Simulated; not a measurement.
# interstitial H in C: molecular dynamics, part 3 of 3

The plan is to see whether the interstitial stays in its void or moves on. The start is relaxed first. Runs: 300 steps of 0.75 fs at constant energy, with velocities drawn for 1200 K; 300 steps of 0.5 fs under a Langevin thermostat at 840 K. The host cell (diamond) has 16 atoms, cell charge +1; the extra atom is the last.

DFT PBE, plane waves, PAW, scalar-relativistic, no spin polarisation.

### Step 11. Frames from the trajectory

Positions (Å) and forces (eV/Å):

```xyz
17
Lattice="0.000 3.570 3.570 3.570 0.000 3.570 3.570 3.570 0.000" Properties=species:S:1:pos:R:3:forces:R:3 pbc="T T T" time_fs=25.0 T=769 dE=0.7505
C    -0.067   -0.019    0.053   -0.507    2.021    1.570
C     0.809    0.942    0.981    0.499   -1.571    0.744
C     1.787    1.727    0.034   -2.579   -0.312    1.987
C     2.554    2.670    0.932    2.933   -0.100   -0.534
C     1.699    0.035    1.928   -0.673    0.101   -0.727
C     2.638    0.844    2.741    0.323    2.334   -1.172
C     3.548    1.856    1.791   -1.887   -1.709    3.013
C     4.454    2.603    2.811   -1.278    2.830   -2.994
C    -0.083    1.819    1.980    0.044   -1.864   -5.830
C     0.815    2.733    2.710   -0.230   -1.776    0.998
C     1.660    3.541    1.775    1.661    2.076    1.126
C     2.613    4.371    2.715   -0.304    1.845    0.496
C     1.687    1.749    3.545    1.464   -0.316   -0.006
C     2.729    2.688    4.460    1.229   -2.045    3.822
C     3.498    3.565    3.642    2.704    0.593   -1.401
C     4.395    4.558    4.525   -0.261   -3.167   -1.544
H     5.275    6.406    4.343   -3.140    1.059    0.452
17
Lattice="0.000 3.570 3.570 3.570 0.000 3.570 3.570 3.570 0.000" Properties=species:S:1:pos:R:3:forces:R:3 pbc="T T T" time_fs=50.0 T=838 dE=0.3877
C    -0.073   -0.056    0.075   -2.144    2.120    1.385
C     0.766    0.896    0.929    0.490    0.688    3.181
C     1.659    1.867    0.145   -0.228   -2.815   -0.798
C     2.508    2.662    1.078    2.680    1.596   -2.659
C     1.728    0.078    2.012   -1.655   -0.053   -3.098
C     2.598    0.964    2.844    1.167   -2.282   -1.383
C     3.445    1.769    1.809    0.878    1.077    4.738
C     4.394    2.697    2.791   -1.309    1.075   -0.525
C    -0.137    1.794    1.857    0.492   -0.465   -0.727
C     0.785    2.664    2.720   -1.178   -0.600    1.974
C     1.703    3.586    1.989   -0.527   -0.060   -2.419
C     2.553    4.513    2.819    1.090    0.618   -0.310
C     1.629    1.750    3.679    0.900    0.715   -0.863
C     2.642    2.756    4.538   -0.260   -0.330    2.090
C     3.497    3.630    3.631   -0.282   -1.059    1.303
C     4.394    4.451    4.624   -1.458   -0.338   -1.765
H     4.967    6.335    4.487    1.342    0.116   -0.124
17
Lattice="0.000 3.570 3.570 3.570 0.000 3.570 3.570 3.570 0.000" Properties=species:S:1:pos:R:3:forces:R:3 pbc="T T T" time_fs=75.0 T=818 dE=0.2357
C    -0.057    0.131    0.214   -0.673   -1.755    0.018
C     0.802    1.033    1.079    1.728   -1.512   -0.300
C     1.718    1.884    0.136   -1.460   -0.417    1.101
C     2.580    2.743    1.091    0.292    0.301   -2.660
C     1.672    0.090    2.034    0.336    1.147   -1.279
C     2.604    0.975    2.916   -0.550   -0.947   -1.635
C     3.417    1.860    1.957    1.274    0.636    1.801
C     4.338    2.845    2.915    0.277   -4.203   -1.848
C    -0.065    1.831    1.986   -2.108    1.170   -0.687
C     0.791    2.789    2.834   -0.788   -1.926    0.763
C     1.653    3.631    1.880    0.227   -1.447    2.339
C     2.541    4.441    2.792   -0.088    4.221    1.302
C     1.529    1.669    3.634    0.703    3.360   -0.791
C     2.589    2.770    4.744    0.342    0.328    0.442
C     3.355    3.617    3.734    0.714   -1.090    0.922
C     4.258    4.448    4.652   -1.374    0.531   -1.243
H     5.158    5.628    4.658    1.147    1.604    1.755
17
Lattice="0.000 3.570 3.570 3.570 0.000 3.570 3.570 3.570 0.000" Properties=species:S:1:pos:R:3:forces:R:3 pbc="T T T" time_fs=100.0 T=787 dE=0.4666
C    -0.234    0.119    0.279    1.370   -0.298   -0.225
C     0.647    1.030    1.127    2.943   -1.685    0.134
C     1.562    1.912    0.284    1.697    0.959   -0.579
C     2.481    2.818    1.223   -1.006   -0.639   -2.132
C     1.621    0.085    1.962    1.133    2.247    0.257
C     2.532    1.010    2.925   -0.548   -0.723   -1.920
C     3.387    1.863    1.949    0.864    1.282    3.008
C     4.362    2.779    2.801   -1.685   -0.682    2.788
C    -0.110    1.879    2.044   -1.194    2.692    1.400
C     0.729    2.812    2.981   -0.050   -0.652    0.567
C     1.631    3.724    2.180   -0.325   -2.637   -1.343
C     2.548    4.610    3.043   -0.573    0.689   -2.104
C     1.788    1.982    3.782   -2.681   -0.860   -0.527
C     2.615    2.859    4.654    0.101   -0.331    1.541
C     3.513    3.719    3.762   -0.591   -1.596    0.202
C     4.258    4.503    4.768    2.377    1.748    0.001
H     5.555    4.905    4.909   -1.832    0.484   -1.068
17
Lattice="0.000 3.570 3.570 3.570 0.000 3.570 3.570 3.570 0.000" Properties=species:S:1:pos:R:3:forces:R:3 pbc="T T T" time_fs=125.0 T=895 dE=0.4295
C    -0.186    0.134    0.310   -0.316   -1.540    0.590
C     0.705    0.944    1.229    0.357    1.663    0.335
C     1.659    1.737    0.272   -1.441    3.241    2.890
C     2.542    2.706    1.151   -1.184    0.935    1.068
C     1.612    0.102    2.168   -0.303    0.593   -1.408
C     2.522    1.011    2.954    0.270    0.595    1.792
C     3.458    1.898    2.075   -1.329   -0.066    0.856
C     4.383    2.749    3.032   -2.482   -1.540    0.321
C    -0.173    1.890    2.165    0.095   -2.077   -0.089
C     0.663    2.792    3.040    1.563   -0.616   -1.029
C     1.590    3.591    2.071    1.352   -0.845    1.536
C     2.484    4.443    3.036    2.129    0.126   -1.669
C     1.597    1.855    3.903    0.120    1.599   -4.777
C     2.509    2.836    4.862    0.685   -2.192    1.361
C     3.418    3.583    4.014    0.047    1.042   -5.729
C     4.269    4.521    4.763   -0.588   -0.977    2.602
H     5.430    5.160    4.956    1.024    0.057    1.350
17
Lattice="0.000 3.570 3.570 3.570 0.000 3.570 3.570 3.570 0.000" Properties=species:S:1:pos:R:3:forces:R:3 pbc="T T T" time_fs=150.0 T=811 dE=0.3604
C    -0.129    0.085    0.412   -0.378   -2.145   -0.691
C     0.790    0.913    1.283   -0.191    2.014   -1.085
C     1.692    1.872    0.350   -1.881   -1.157    0.353
C     2.521    2.768    1.260   -0.560   -0.399    0.626
C     1.646   -0.001    2.159    0.547    2.061   -1.394
C     2.526    0.860    3.027   -0.633    2.619    2.357
C     3.337    1.812    2.203    1.497    0.419   -3.375
C     4.306    2.713    2.948    0.194   -1.949    4.404
C    -0.133    1.810    2.188    2.137   -0.018   -0.056
C     0.686    2.692    3.089    2.448    2.648   -0.822
C     1.610    3.684    2.111   -0.246   -2.964    2.143
C     2.529    4.529    3.040   -0.572   -1.117    0.562
C     1.585    1.792    3.887   -0.757   -1.576   -1.132
C     2.660    2.798    4.849   -2.963   -2.251    2.502
C     3.443    3.538    3.956    0.338    3.274   -4.707
C     4.216    4.464    4.817    1.579    1.246    1.086
H     5.543    5.422    5.017   -0.559   -0.704   -0.771
```

Reading of run 2. Against a set 840 K the second half averages 840 K with a spread of 153 K (in equilibrium 17 atoms would scatter by about 166 K, over a far longer run). Bonds change: the first event comes at 58.0 fs (C13–H17 forms). By the end 1 of 17 atoms (1 H) stand more than 1.04 Å from where they began, which a hop or a large turn of a group can both give. The interstitial H17 strays up to 2.10 Å from where this run began and ends 1.52 Å from it (the host's drift taken out).

### Step 12. What came out

What follows sums up all 3 parts.

| quantity | value |
| --- | --- |
| relaxation of the start | 8 moves, 1.023 eV lower |
| run 1: length | 300 steps of 0.75 fs |
| run 1: temperature, first and last step | 1200 and 618 K |
| run 1: temperature, second half | mean 601 K, from 191 to 973 K |
| run 1: potential energy, second half | +73 meV/atom from this run's first step |
| run 1: largest change of the total energy | 0.78 meV/atom |
| run 1: mean square displacement, second half | H 1.0, C 0.005 Å² |
| run 2: length | 300 steps of 0.5 fs |
| run 2: temperature, first and last step | 791 and 811 K |
| run 2: temperature, second half | mean 840 K, from 478 to 1202 K |
| run 2: potential energy, second half | +25 meV/atom from this run's first step |
| run 2: mean square displacement, second half | H 3.1, C 0.015 Å² |

What this shows: Mean temperatures of the second halves: 601 K, 840 K. Bonds changed in run 1, run 2. In the last run: the interstitial H17 strays up to 2.10 Å from where this run began and ends 1.52 Å from it (the host's drift taken out). Averages from a run of 150 fs with 17 atoms are rough. The nuclei move classically, without zero-point motion, which matters most for hydrogen. The charged cell sits in a uniform background, with no correction for images. The settings are cheap ones for dynamics (low accuracy level or one k-point).

Wall times with 17 atoms in the input: PBE relaxation, 24 s; PBE dynamics run (2 runs), 6.3 to 6.9 min each. They ran on one thread of Arm Neoverse V1. Launch command: `dft run input.yaml --threads 1 --pin off --max-ram 3072MiB --backend cpu --events-out ev --progress --plain --runs-dir out`. The times give a sense of scale, and aren't a controlled comparison. The machines were shared with other jobs. The program was a development build.
